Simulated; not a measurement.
# CsI: a relaxation

Aim: a sound relaxation of CsI. The structure is shown as the input types it.

Program: an electronic-structure code. Level of theory: DFT, LDA, PAW with the program's default frozen-core files, scalar-relativistic; relaxation of cell and atoms. These are calculated values, not measurements.

### 1 The system as given

Symmetry: Fm-3m, No. 225, cubic system. Conventional cell: a = 7.810 Å, b = 7.810 Å, c = 7.810 Å, α = 90.00°, β = 90.00°, γ = 90.00°. Cs (site symmetry m-3m) has 6 I at 3.91 Å in its first shell of neighbours. I (site symmetry m-3m) has 6 Cs at 3.91 Å in its first shell of neighbours.

As a file:

```xyz
2
Lattice="0.0000 3.9051 3.9051 3.9051 0.0000 3.9051 3.9051 3.9051 0.0000" Properties=species:S:1:pos:R:3 pbc="T T T"
Cs    0.0000    0.0000    0.0000
I     3.9051    3.9051    3.9051
```

### 2 The run

input.yaml

```yaml
crystal:
  lattice:
    - [0.0, 3.905081252, 3.905081252]
    - [3.905081252, 0.0, 3.905081252]
    - [3.905081252, 3.905081252, 0.0]
  atoms:
    - { symbol: Cs, position: [0.0, 0.0, 0.0] }
    - { symbol: I, position: [0.5, 0.5, 0.5] }
kpoints:
  mp_grid: { grid: [6, 6, 6] }
scf:
  occupations: { method: fixed }
  max_iter: 60
hamiltonian:
  xc: lda
  pseudopotentials: { kind: paw }
relax:
  f_tol: 0.002
  max_steps: 80
  cell: {}
output:
  forces: true
  stress: true
  write_density: true
  write_potential: true
  elf: true
  volumetric_format: npy
```

Run with:

```sh
$ dft run input.yaml --threads 1 --pin off --max-ram 2560MiB --backend cpu --events-out ev --progress --plain --runs-dir out
```

**Question.** How will this run end, and is anything wrong with its input?

This run ends as converged. That alone doesn't make the input a sound one.

Fixed occupations are right only where a gap separates filled from empty bands at every k-point. This system has one (3.83 eV on the mesh), so they are sound here.

The occupations need no remedy; a run with other occupations serves as a check.

Timing: of two timed runs behind this (inputs of 2 atoms), the shorter needed 18 s of wall time and the longer 38 s, on one thread of Arm Neoverse N1. Among them: LDA relaxation, 38 s. The hosts were shared with other jobs. The program was a development build.
